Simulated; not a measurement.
# Monolayer of PtSe2, 3 atoms, biaxial strain -4.0 %

Wanted: energy and frontier levels of the defect-free cell (PBEsol, HSE06 and r²SCAN).

All numbers are computed with an electronic-structure code (PAW, plane waves).

### Step 1. Starting point

3 atoms (1 Pt, 2 Se); a = 3.552 Å, b = 3.552 Å, c = 18.000 Å, α = 90.00°, β = 90.00°, γ = 120.00°.

The runs, in order: (2) PBEsol relaxation at a 9×9×1 mesh, on 1 × data-centre GPU with 8 threads; (3) HSE06 single point at a 6×6×1 mesh, on 1 × data-centre GPU with 8 threads; (4) r²SCAN single point at a 6×6×1 mesh, on 1 × data-centre GPU with 8 threads.

Coordinates:

```xyz
3
Lattice="3.5523 0.0000 0.0000 -1.7761 3.0763 0.0000 0.0000 0.0000 18.0000" Properties=species:S:1:pos:R:3 pbc="T T T"
Pt    0.0000    0.0000    9.0000
Se    0.0000    2.0509   10.2956
Se    1.7761    1.0254    7.7044
```

### Step 2. PBEsol relaxation in the fixed cell

in.yaml reads:

```yaml
crystal:
  lattice:
    - [3.552260, 0.000000, 0.000000]
    - [-1.776130, 3.076347, 0.000000]
    - [0.000000, 0.000000, 18.000000]
  atoms:
    - { symbol: Pt, position: [0.000000, 0.000000, 0.500000] }
    - { symbol: Se, position: [0.333333, 0.666667, 0.571975] }
    - { symbol: Se, position: [0.666667, 0.333333, 0.428025] }
kpoints:
  mp_grid: { grid: [9, 9, 1] }
hamiltonian:
  xc: pbesol
scf:
  occupations: { method: fermi_dirac, width: 0.01 }
relax:
  f_tol: 0.03
  max_steps: 80
  escape_saddle: false
  adjacent_minimum: "off"
output:
  forces: true
  eigenvalues: true
  populations: true
```

After this run come: Single point with HSE06; r²SCAN on the same atoms.

**Question.** What will these runs give? Wanted: for each run, top filled to lowest empty; top filled below vacuum; energy.

As calculated:

```
             level         time  k points  top filled to lowest empty (eV)  top filled below vacuum (eV)  energy (eV/atom)
PBEsol, relaxation  2.9 s (GPU)     9×9×1                             1.08                          5.35        -7744.4083
             HSE06  6.2 s (GPU)     6×6×1                             2.01                          5.74        -7822.4961
            r²SCAN  2.7 s (GPU)     6×6×1                             1.64                          5.61        -7831.4049
```

```
     quantity                             value
   relaxation  4 recorded steps, 0.11 eV gained
largest shift     0.09 Å (Se3 and others alike)
```

**What this shows.** Relaxation gains 0.11 eV, with shifts up to 0.09 Å (Se3 and others alike). At the same k points, r²SCAN gives a spacing 0.37 eV smaller than the 2.01 eV of HSE06. The relaxation ran on other k points, so part of any difference from the later rows can come from the mesh. The HSE06 single point took about 2.3 times as long as the r²SCAN one on the same kind of device. Spin–orbit coupling is left out, which matters for the band edges of the heavier elements here.
